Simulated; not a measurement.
**Chromium, beta-Sn type under RPBE: structure, energy and stiffness**

What does RPBE give for chromium in the beta-Sn type structure? We relax it, solve it on a dense k-mesh, then scale the cell to 7 volumes from 88 to 112 % of the relaxed one and try a fit of the equation of state. The start is ferromagnetic. The k-meshes are 14×14×10 for the relaxation; 24×24×13 for the dense run; 17×17×9 for the volumes.

Method: DFT RPBE, plane waves (420 eV) with PAW, scalar-relativistic; the PAW data stem from PBE, with regenerated cores.

### Step 1. Starting point

It takes space group I4_1/amd (No. 141, tetragonal). The conventional cell has a = 4.518 Å, b = 4.518 Å, c = 2.467 Å, α = 90.00°, β = 90.00°, γ = 90.00°. Cr (site symmetry -4m2) has 6 Cr at 2.34 to 2.47 Å as nearest neighbours.

Structure file:

```
CELL_PARAMETERS angstrom
-2.25922 2.25922 1.23354
2.25922 -2.25922 1.23354
2.25922 2.25922 -1.23354
ATOMIC_POSITIONS crystal
Cr 0.00000 0.00000 0.00000
Cr 0.75000 0.25000 0.50000
```

Starting moments (μB): +1.5 ×2.

### Step 2. Relaxing cell and atoms

The input, input.yaml:

```yaml
crystal:
  lattice:
    - [-2.2592229202, 2.2592229202, 1.2335357144]
    - [2.2592229202, -2.2592229202, 1.2335357144]
    - [2.2592229202, 2.2592229202, -1.2335357144]
  atoms:
    - { symbol: Cr, position: [0.0, 0.0, 0.0], spin: 1.5 }
    - { symbol: Cr, position: [0.75, 0.25, 0.5], spin: 1.5 }
hamiltonian:
  xc: rpbe
  pseudopotentials:
    kind: paw
    paw:
      Cr: "pseudopotentials/Cr.paw"
basis:
  ecutwfc: 420
  fft_grid_basis: typed
kpoints:
  mp_grid: { grid: [14, 14, 10], shift: [0, 0, 0] }
magnetization:
  spin_polarized: true
scf:
  occupations: { method: fermi_dirac, width: 0.05 }
relax:
  max_steps: 60
  f_tol: 0.01
  cell: {}
```

Command:

```sh
> dft run input.yaml --threads 2 --pin off --max-ram 5120MiB --backend cpu --events-out ev --progress --plain --runs-dir out
```

Output:

```text
Warning: crystal.symmetry: narrowed to the stabiliser of the k-point mesh — unitary ops 16 → 4; excluded 12 operations that carry a point of the 14×14×10 mesh (shift [0, 0, 0]) off the mesh (the run samples exactly the mesh kpoints.mp_grid names, as under crystal.symmetry.detect: false, and its converged state has the mesh's symmetry, not the crystal's; ε∞, the Born charges and the force constants of a linear response (`dielectric:` by the response, `phonons.method: dfpt`) are averaged over those of the crystal's operations that the state keeps within a tolerance, where `mesh_tensors`, `unaveraged_element` or `gamma_mean_max_change_ev_ang2` stands beside them; a row that `dielectric.field_direction` solves alone is averaged likewise, with nothing beside; a Γ-centred mesh of equal divisions is mapped onto itself by every operation and keeps the whole group, as does a half-shifted one under kpoints.further_shifts: images)
Warning: RAYON_NUM_THREADS=2 ignored (pool sized by the plan → 2); use --threads N
Engine: dft, aarch64-unknown-linux-gnu
Pseudopotentials: kind: paw
Pseudopotential: Cr, paw, valence charge 14, recommended cutoff 420 eV (normal), <dir>
Functional definition: RPBE
  parameter kappa = 0.804
  parameter beta = 0.06672455060314922
  exchange = rpbe_x(kappa = kappa, mu = beta*pi^2/3)
  correlation = pbe_c(beta = beta)
Crystal: 2 atoms, lattice volume = 25.184 Å³
Basis set: ecut = 420 eV, 501 PW (Γ), exchange–correlation on 48×48×48 points (8 copies of the dense FFT grid, shifted against one another)
Bands: 20, of which v1, the nominal top of the filled ones, is band 14 counted from 1 (13 counted from 0)
Symmetry: 4 space group operations
k-points: 534 of 1960
Non-local potential: Cr, projectors of the file, l = 0: 3, l = 1: 2, l = 2: 3, l = 3: 1
PAW form: soft (Blöchl's): semilocal exchange-correlation on the pseudo side does not see the compensation charge
PAW frozen core: Cr, regenerated for the run's functional, and the local potential with it (the file was generated under x = pbe(κ = 0.804, μ = 0.2195149727645171), c = pbe(β = 0.06672455060314922))
PAW one-centre angular grid: Cr, 590 points (default); XC on 64 Gauss nodes
Initial density: superposition of atomic densities (chi_scale 0.1, normalization cell)
Starting moments: Σ|m| = 3 μB on 2 of 2 sites
Initial wavefunctions: pseudopotential atomic-orbital guess
Functional: x = rpbe, c = pbe(β = 0.06672455060314922)
SCF iter   1: F=—  HF=-6765.763014 eV  |F-HF|=—  |Δ(HF+E_count)|=         —  Δρ=1.31e-1 (↑1.31e-1 ↓6.53e-2)  dr2=7.47e0  dr2_m=4.25e-1  M=1.836 μB ∫|m|=1.836 μB  β_m=0.30  ethr=3.10e-3  ⟨swp⟩=3.5  Hψ=74994  notcnv=0
Mixer restart at iter 1: flushing history
preconditioner: auto → none  [metal: Δε(μ)=0.001 eV  Ē_g=5.386 eV  σ=0.050 eV  W_gap=0.00  n_scr=4 (ndim 8)  ℏωp=25.6 eV  f_vac=0.000  D(μ)=2.68/eV (n_scr^D=36)  sad-step TF]
SCF iter   2: F=—  HF=-6763.405438 eV  |F-HF|=—  |Δ(HF+E_count)|=    2.36e0  Δρ=7.62e-2 (↑7.62e-2 ↓3.72e-2)  dr2=2.36e0  dr2_m=2.20e-1  M=1.742 μB ∫|m|=1.745 μB  β_m=0.47  ethr=3.10e-3  ⟨swp⟩=2.3  Hψ=46427  notcnv=0  defer=610
SCF iter   3: F=—  HF=-6762.725435 eV  |F-HF|=—  |Δ(HF+E_count)|=   6.80e-1  Δρ=2.27e-2 (↑2.10e-2 ↓2.27e-2)  dr2=4.82e-2  dr2_m=8.01e-2  M=1.423 μB ∫|m|=1.435 μB  β_m=0.74  ethr=3.10e-3  ⟨swp⟩=2.4  Hψ=39546  notcnv=0  defer=610
SCF iter   4: F=—  HF=-6763.042275 eV  |F-HF|=—  |Δ(HF+E_count)|=         —  Δρ=4.06e-2 (↑4.06e-2 ↓3.43e-2)  dr2=8.46e-3  dr2_m=3.23e-1  M=0.450 μB ∫|m|=0.476 μB  β_m=0.74  ethr=1.72e-4  ⟨swp⟩=2.4  Hψ=49415  notcnv=0  defer=402
Mixer restart at iter 4: flushing history
SCF iter   5: F=—  HF=-6763.019933 eV  |F-HF|=—  |Δ(HF+E_count)|=   2.23e-2  Δρ=2.34e-2 (↑1.41e-2 ↓2.34e-2)  dr2=2.08e-2  dr2_m=7.95e-2  M=0.272 μB ∫|m|=0.290 μB  β_m=0.87  ethr=3.02e-5  ⟨swp⟩=2.1  Hψ=42608  notcnv=0  defer=400
SCF iter   6: F=—  HF=-6763.095906 eV  |F-HF|=—  |Δ(HF+E_count)|=   7.60e-2  Δρ=2.24e-2 (↑2.24e-2 ↓1.33e-2)  dr2=2.28e-1  dr2_m=5.92e-3  M=0.077 μB ∫|m|=0.085 μB  β_m=0.62  ethr=3.02e-5  ⟨swp⟩=3.1  Hψ=51147  notcnv=0  defer=257
SCF iter   7: F=—  HF=-6763.010233 eV  |F-HF|=—  |Δ(HF+E_count)|=   8.57e-2  Δρ=1.67e-3 (↑1.67e-3 ↓1.42e-3)  dr2=7.17e-5  dr2_m=5.32e-4  M=0.040 μB ∫|m|=0.047 μB  β_m=0.81  ethr=3.02e-5  ⟨swp⟩=2.4  Hψ=51056  notcnv=0  defer=134
SCF iter   8: F=—  HF=-6763.010503 eV  |F-HF|=—  |Δ(HF+E_count)|=   2.71e-4  Δρ=2.33e-4 (↑1.93e-4 ↓2.33e-4)  dr2=1.88e-6  dr2_m=9.82e-6  M=0.003 μB ∫|m|=0.004 μB  β_m=0.91  ethr=2.56e-7  ⟨swp⟩=2.1  Hψ=38925  notcnv=0  defer=129
SCF iter   9: F=—  HF=-6763.010514 eV  |F-HF|=—  |Δ(HF+E_count)|=   1.09e-5  Δρ=3.99e-5 (↑3.99e-5 ↓3.50e-5)  dr2=2.02e-7  dr2_m=2.53e-7  M=0.001 μB ∫|m|=0.001 μB  β_m=0.95  ethr=6.71e-9  ⟨swp⟩=2.1  Hψ=37001  notcnv=0  defer=129
SCF iter  10: F=—  HF=-6763.010515 eV  |F-HF|=—  |Δ(HF+E_count)|=   2.71e-7  Δρ=1.06e-5 (↑1.06e-5 ↓7.20e-6)  dr2=6.28e-8  dr2_m=5.31e-9  M=0.000 μB ∫|m|=0.000 μB  β_m=0.88  ethr=7.22e-10  ⟨swp⟩=2.0  Hψ=36535  notcnv=0  defer=129
SCF iter  11: F=—  HF=-6763.010515 eV  |F-HF|=—  |Δ(HF+E_count)|=   7.38e-9  Δρ=3.44e-6 (↑3.31e-6 ↓3.44e-6)  dr2=1.36e-8  dr2_m=9.85e-10  M=0.000 μB ∫|m|=0.000 μB  β_m=0.72  ethr=2.24e-10  ⟨swp⟩=2.5  Hψ=34379  notcnv=0  defer=129
SCF iter  12: F=—  HF=-6763.010515 eV  |F-HF|=—  |Δ(HF+E_count)|=   4.24e-9  Δρ=1.31e-6 (↑1.25e-6 ↓1.31e-6)  dr2=1.58e-11  dr2_m=3.68e-10  M=0.000 μB ∫|m|=0.000 μB  β_m=0.86  ethr=4.86e-11  ⟨swp⟩=2.0  Hψ=27842  notcnv=0  defer=129
SCF iter  13: F=—  HF=-6763.010515 eV  |F-HF|=—  |Δ(HF+E_count)|=  4.34e-10  Δρ=2.25e-7 (↑1.56e-7 ↓2.25e-7)  dr2=2.38e-12  dr2_m=7.83e-12  M=-0.000 μB ∫|m|=0.000 μB  β_m=0.93  ethr=1.00e-12  ⟨swp⟩=2.2  Hψ=30614  notcnv=0  defer=129
SCF iter  14: F=-6763.010515 eV  HF=-6763.010515 eV  |F-HF|=0.00e0  |Δ(HF+E_count)|=  6.37e-12  Δρ=3.07e-8 (↑2.93e-8 ↓3.07e-8)  dr2=2.62e-13  dr2_m=6.18e-14  M=-0.000 μB ∫|m|=0.000 μB  ethr=1.00e-12  ⟨swp⟩=1.0  Hψ=46992  notcnv=0
WARN: the starting moments were not kept: the SCF closed with an absolute magnetisation of 4.9e-7 μB, where they sum to 3 μB in size (2 sites). That is at most 0.1 of that sum. Measured as dr2_m measures the in/out step, that magnetisation stands 8.9e-14 eV from none, at or under the dr2_threshold of 1.0e-7 eV: it is no larger than a step whose dr2_m would equal this threshold. The system may hold no moment; this SCF shows only that its start led to no more than that. To try another start: raise the starting moments (crystal.atoms[].spin, magnetization.per_species, magnetization.initial_magnetization, or on a non-collinear deck that types none of these the spinor_matrix: blocks that start its atoms; where the total moment is fixed, keep their sum and leave initial_magnetization as it is; typed ones take the place of any that the run laid by itself, positive ones on a crystal's lanthanoids without a Hubbard term where scf.initial_density.shell_occupations: [] is typed) or, if the notice of its spin-set hold's release reads "site moments contracting" or "site moments show no strong build", lengthen the hold (scf.mixing.spin_hold: { on: { confirm: 4 } }). Each may lead to a state that holds a moment. A second SCF, from the converged charge density, with the starting moments and any scf.initial_density.shell_occupations laid on it anew, would have followed, and was not run: the deck does not ask for one (magnetization.retry_lost_moments is false, the default). To let it run, set magnetization.retry_lost_moments: true and run the deck again, where that key's refused combinations let it; where memory then withholds it, that run's warning says so.
SCF 1 converged in 14 iterations: F = -6763.010515 eV  dr2 = 2.62e-13
relax step   1: F+E_penalty+E_count = -6763.01051451 eV  Δ(F+E_penalty+E_count) = +0.000e0 eV  max|allowed force component| = 4.964e-4 eV/Å  Δτ_max = 0.0000 Å  P = +0.637 GPa  Ω = 25.184 Å³  (14 SCF iters, dr2 threshold 1.00e-7 eV, accepted)
[... from here on, the SCF cycles and remarks between the steps are left out ...]
relax step   2: F+E_penalty+E_count = -6763.01067430 eV  Δ(F+E_penalty+E_count) = -1.598e-4 eV  max|allowed force component| = 9.197e-5 eV/Å  Δτ_max = 0.0001 Å  P = +0.185 GPa  Ω = 25.242 Å³  energy of the carried Pulay correction = -3.579e-5 eV  (7 SCF iters, dr2 threshold 2.00e-7 eV, accepted)
relax step   3: F+E_penalty+E_count = -6763.01073870 eV  Δ(F+E_penalty+E_count) = -6.440e-5 eV  max|allowed force component| = 7.470e-4 eV/Å  Δτ_max = 0.0002 Å  P = -0.068 GPa  Ω = 25.275 Å³  energy of the carried Pulay correction = -5.601e-5 eV  (7 SCF iters, dr2 threshold 2.00e-7 eV, accepted)
relax step   4: F+E_penalty+E_count = -6763.01129658 eV  Δ(F+E_penalty+E_count) = -5.579e-4 eV  max|allowed force component| = 2.740e-3 eV/Å  Δτ_max = 0.0006 Å  P = -0.645 GPa  Ω = 25.349 Å³  energy of the carried Pulay correction = -1.022e-4 eV  (8 SCF iters, dr2 threshold 1.07e-7 eV, accepted)
relax step   5: F+E_penalty+E_count = -6763.05100765 eV  Δ(F+E_penalty+E_count) = -3.971e-2 eV  max|allowed force component| = 2.016e-2 eV/Å  Δτ_max = 0.0030 Å  P = -4.475 GPa  Ω = 25.820 Å³  energy of the carried Pulay correction = -3.935e-4 eV  (10 SCF iters, dr2 threshold 2.00e-7 eV, accepted)
relax step   6: F+E_penalty+E_count = -6763.22308302 eV  Δ(F+E_penalty+E_count) = -1.721e-1 eV  max|allowed force component| = 2.002e-2 eV/Å  Δτ_max = 0.0028 Å  P = -5.964 GPa  Ω = 25.778 Å³  energy of the carried Pulay correction = -3.734e-4 eV  (9 SCF iters, dr2 threshold 2.00e-7 eV, accepted)
relax step   7: F+E_penalty+E_count = -6763.52643358 eV  Δ(F+E_penalty+E_count) = -3.034e-1 eV  max|allowed force component| = 1.269e-2 eV/Å  Δτ_max = 0.0022 Å  P = -6.457 GPa  Ω = 25.340 Å³  energy of the carried Pulay correction = -1.127e-4 eV  (10 SCF iters, dr2 threshold 2.00e-7 eV, accepted)
relax step   8: F+E_penalty+E_count = -6763.78693021 eV  Δ(F+E_penalty+E_count) = -2.605e-1 eV  max|allowed force component| = 8.531e-3 eV/Å  Δτ_max = 0.0001 Å  P = -2.766 GPa  Ω = 24.482 Å³  energy of the carried Pulay correction = +4.206e-4 eV  (10 SCF iters, dr2 threshold 2.00e-7 eV, accepted)
relax step   9: F+E_penalty+E_count = -6763.95190471 eV  Δ(F+E_penalty+E_count) = -1.650e-1 eV  max|allowed force component| = 1.128e-2 eV/Å  Δτ_max = 0.0022 Å  P = +1.677 GPa  Ω = 23.678 Å³  energy of the carried Pulay correction = +9.366e-4 eV  (10 SCF iters, dr2 threshold 2.00e-7 eV, accepted)
relax step  10: F+E_penalty+E_count = -6763.94944983 eV  Δ(F+E_penalty+E_count) = +2.455e-3 eV  max|allowed force component| = 1.657e-1 eV/Å  Δτ_max = 0.0267 Å  P = -4.634 GPa  Ω = 23.944 Å³  energy of the carried Pulay correction = +7.599e-4 eV  (8 SCF iters, dr2 threshold 2.00e-7 eV, rejected (line search))
relax step  11: F+E_penalty+E_count = -6763.97037862 eV  Δ(F+E_penalty+E_count) = -1.847e-2 eV  max|allowed force component| = 7.237e-2 eV/Å  Δτ_max = 0.0057 Å  P = +3.356 GPa  Ω = 23.407 Å³  energy of the carried Pulay correction = +1.117e-3 eV  (11 SCF iters, accepted)
relax step  12: F+E_penalty+E_count = -6763.97635833 eV  Δ(F+E_penalty+E_count) = -5.980e-3 eV  max|allowed force component| = 6.735e-3 eV/Å  Δτ_max = 0.0109 Å  P = +0.016 GPa  Ω = 23.669 Å³  energy of the carried Pulay correction = +9.427e-4 eV  (8 SCF iters, dr2 threshold 2.00e-7 eV, accepted)
relax step  13: F+E_penalty+E_count = -6763.97641567 eV  Δ(F+E_penalty+E_count) = -5.735e-5 eV  max|allowed force component| = 2.163e-3 eV/Å  Δτ_max = 0.0023 Å  P = +0.018 GPa  Ω = 23.662 Å³  energy of the carried Pulay correction = +9.471e-4 eV  (7 SCF iters, dr2 threshold 2.00e-7 eV, accepted)
relax step  14: F+E_penalty+E_count = -6763.97641891 eV  Δ(F+E_penalty+E_count) = -3.235e-6 eV  max|allowed force component| = 7.728e-5 eV/Å  Δτ_max = 0.0007 Å  P = -0.000 GPa  Ω = 23.664 Å³  energy of the carried Pulay correction = +9.455e-4 eV  (6 SCF iters, dr2 threshold 1.52e-8 eV, accepted)
relax step  15: F+E_penalty+E_count = -6764.05267420 eV  Δ(F+E_penalty+E_count) = -7.626e-2 eV  max|allowed force component| = 2.781e-4 eV/Å  Δτ_max = 0.0000 Å  P = +4.267 GPa  Ω = 23.664 Å³  stress off target by 1.17e1 GPa  SCF on the basis re-selected at this cell (its energy is not comparable with the rows above)  (9 SCF iters)
relax step  16: F+E_penalty+E_count = -6764.07654134 eV  Δ(F+E_penalty+E_count) = -2.387e-2 eV  max|allowed force component| = 5.263e-4 eV/Å  Δτ_max = 0.0001 Å  P = +1.410 GPa  Ω = 23.907 Å³  energy of the carried Pulay correction = -1.649e-4 eV  (10 SCF iters, dr2 threshold 2.00e-7 eV, accepted)
relax step  17: F+E_penalty+E_count = -6764.08034553 eV  Δ(F+E_penalty+E_count) = -3.804e-3 eV  max|allowed force component| = 5.088e-5 eV/Å  Δτ_max = 0.0002 Å  P = -0.138 GPa  Ω = 24.050 Å³  energy of the carried Pulay correction = -2.606e-4 eV  (8 SCF iters, dr2 threshold 2.00e-7 eV, accepted)
relax step  18: F+E_penalty+E_count = -6764.08037111 eV  Δ(F+E_penalty+E_count) = -2.558e-5 eV  max|allowed force component| = 7.633e-5 eV/Å  Δτ_max = 0.0000 Å  P = +0.031 GPa  Ω = 24.032 Å³  energy of the carried Pulay correction = -2.466e-4 eV  (5 SCF iters, dr2 threshold 1.57e-7 eV, accepted)
relax step  19: F+E_penalty+E_count = -6764.08036940 eV  Δ(F+E_penalty+E_count) = +1.706e-6 eV  max|allowed force component| = 1.408e-4 eV/Å  Δτ_max = 0.0000 Å  P = +0.001 GPa  Ω = 24.035 Å³  energy of the carried Pulay correction = -2.491e-4 eV  (5 SCF iters, dr2 threshold 9.45e-9 eV, accepted)
relax step  20: F+E_penalty+E_count = -6764.08072863 eV  Δ(F+E_penalty+E_count) = -3.592e-4 eV  max|allowed force component| = 1.338e-4 eV/Å  Δτ_max = 0.0000 Å  P = +0.018 GPa  Ω = 24.035 Å³  stress off target by 6.54e-2 GPa  SCF on the basis re-selected at this cell (its energy is not comparable with the rows above)  (6 SCF iters)
relax step  21: F+E_penalty+E_count = -6764.08072881 eV  Δ(F+E_penalty+E_count) = -1.767e-7 eV  max|allowed force component| = 2.324e-5 eV/Å  Δτ_max = 0.0000 Å  P = +0.000 GPa  Ω = 24.037 Å³  energy of the carried Pulay correction = -9.731e-7 eV  (6 SCF iters, dr2 threshold 1.07e-8 eV, accepted)
relax step  22: F+E_penalty+E_count = -6764.08072969 eV  Δ(F+E_penalty+E_count) = -8.831e-7 eV  max|allowed force component| = 2.375e-5 eV/Å  Δτ_max = 0.0000 Å  P = +0.000 GPa  Ω = 24.037 Å³  stress off target by 1.97e-3 GPa  SCF on the basis re-selected at this cell (its energy is not comparable with the rows above)  (4 SCF iters)
basis re-selected at this cell: Δ(F+E_penalty+E_count) = -8.831e-7 eV, ΔP = -0.000 GPa vs the last step (what re-selecting the basis moved, of the pressure what is left beyond the Pulay correction that the steps carried, after the strain that the cell walked since its last selection, with what the two solves' SCF thresholds leave and, on support functions, any second-order correction that the steps lacked; it is no measure of the basis error at this ecutwfc). This SCF's stress stands 1.97e-3 GPa from its target on what of the cell is left free (relax.cell.stress_tol is 5.00e-2 GPa) and its largest allowed force component is 2.37e-5 eV/Å (relax.f_tol is 1.00e-2 eV/Å): within both
SCF converged after 4 iterations
Magnetization: 0.0000 μB (14.0000 up, 14.0000 down)
Absolute magnetization: 0.0000 μB (∫|ρ↑−ρ↓|, with the PAW one-centre terms)
Spin contamination: 0.0000 ħ² per cell (⟨S²⟩ above its minimum at these occupations)
Per-site moments (μB) at R_I (Å): [(2.2257981343998414e-8, 0.9931646846832778), (2.22579813059738e-8, 0.9931646846832778)]
Free energy (F): -6764.080730 eV
Harris-Foulkes:  -6764.080730 eV  (|F-HF|=0.00e0)
Internal energy: -6764.067821 eV  (E = F + TS)
E sigma→0 (E₀):  -6764.074275 eV
Entropy (-TS):   -0.012909 eV (-6.455 meV/atom)
Fermi energy:    18.515848 eV
--- Per-component energies (eV) ---
  E_band       = -309.580903
  E_kinetic    = 685.763694
  E_local      = -2434.550555  (includes V_loc(G=0)·N_el)
  E_nonlocal   = 155.263864
  E_hartree    = 1059.285359
  E_xc         = -280.107133
  E_vxc        = -356.825095  (∫ρ·V_xc dr)
  E_paw        = -2398.646757  (= ΣΔE_a)
  E_vpaw       = -477.804240  (= ΣTr[D̂ρ^β])
  E_aug_tail   = 0.000817  (compensation charges beyond the density's cutoff)
  E_ewald      = -3550.975557
  E_core_change = -0.101553  (= ΣΔE_core)
  E_smearing   = -0.012909  (= −TS)
  E_closure    = 0.000000  (closes the sum)
  Σ components = -6764.080730   (vs F -6764.080730, Δ=0.00e0)
--- Forces (eV/Å), atoms counted from 1 ---
  atom   1  Cr     0.00002375    -0.00002375     0.00000000
  atom   2  Cr    -0.00002375     0.00002375    -0.00000000
  max |Σ_I F_I| component: 0.00e0 eV/Å
--- Stress (GPa, compression-positive) ---
        0.000640       0.001313       0.000138
        0.001313       0.000640       0.000138
        0.000138       0.000138      -0.000439
  P = ⅓ Tr σ = 0.0003 GPa (0.003 kbar)
--- Relaxed structure (19 steps of the walk, 18 accepted, 3 SCFs on fresh bases) ---
  F+E_penalty+E_count = -6764.08072969 eV   max|allowed force component| = 2.375e-5 eV/Å   (the final SCF, on the basis selected at the relaxed cell)
  cell:  # Å, volume = 24.0370 Å³
    - [-1.7436409150245546, 1.7435714702093075, 1.203835980432773]
    - [1.7435714702093075, -1.7436409150245546, 1.203835980432773]
    - [2.8629274206994153, 2.8629274206994153, -1.2039631687390895]
  atoms:
    - { symbol: Cr, position: [-2.083199959448513e-5, 2.083199959448513e-5, -1.1208824584608942e-27] }
    - { symbol: Cr, position: [0.7500208319995947, 0.24997916800040557, 0.5000000000000001] }
```

It took 6.7 min on 2 threads of Arm Neoverse V1, shared host; peak memory 0.64 GiB.

The walk, from the log:

```tsv
step	energy change (meV/atom)	largest force (eV/Å)	pressure (GPa)	volume (Å³/atom)	accepted
1	0.00	0.0005	0.64	12.592	yes
2	-0.08	0.0001	0.19	12.621	yes
3	-0.11	0.0007	-0.07	12.637	yes
4	-0.39	0.0027	-0.65	12.674	yes
5	-20.25	0.0202	-4.47	12.910	yes
6	-106.28	0.0200	-5.96	12.889	yes
7	-257.96	0.0127	-6.46	12.670	yes
8	-388.21	0.0085	-2.77	12.241	yes
9	-470.70	0.0113	1.68	11.839	yes
10	-469.47	0.1657	-4.63	11.972	no
11	-479.93	0.0724	3.36	11.704	yes
12	-482.92	0.0067	0.02	11.835	yes
13	-482.95	0.0022	0.02	11.831	yes
14	-482.95	0.0001	0.00	11.832	yes
15	-521.08	0.0003	4.27	11.832	yes
16	-533.01	0.0005	1.41	11.954	yes
17	-534.92	0.0001	-0.14	12.025	yes
18	-534.93	0.0001	0.03	12.016	yes
19	-534.93	0.0001	0.00	12.018	yes
20	-535.11	0.0001	0.02	12.018	yes
21	-535.11	0.0000	0.00	12.019	yes
22	-535.11	0.0000	0.00	12.019	yes
```

Steps that repeat a cell are solved on a basis chosen anew, so their changes of energy are no gain of the relaxation.

Changes in the cell that was computed:

|  | before | after | change |
| --- | --- | --- | --- |
| a (Å) | 3.425 | 2.744 | -19.9 % |
| b (Å) | 3.425 | 2.744 | -19.9 % |
| c (Å) | 3.425 | 4.224 | +23.3 % |
| α (°) | 97.45 | 97.18 | -0.3 % |
| β (°) | 97.45 | 97.18 | -0.3 % |
| γ (°) | 137.78 | 127.96 | -7.1 % |
| volume (Å³/atom) | 12.592 | 12.019 | -4.6 % |
| shortest distance (Å) | 2.342 | 2.408 | +2.8 % |
| space group (spins left aside) | I4_1/amd | Fddd | changed |

(Continued in part 2 of 2.)
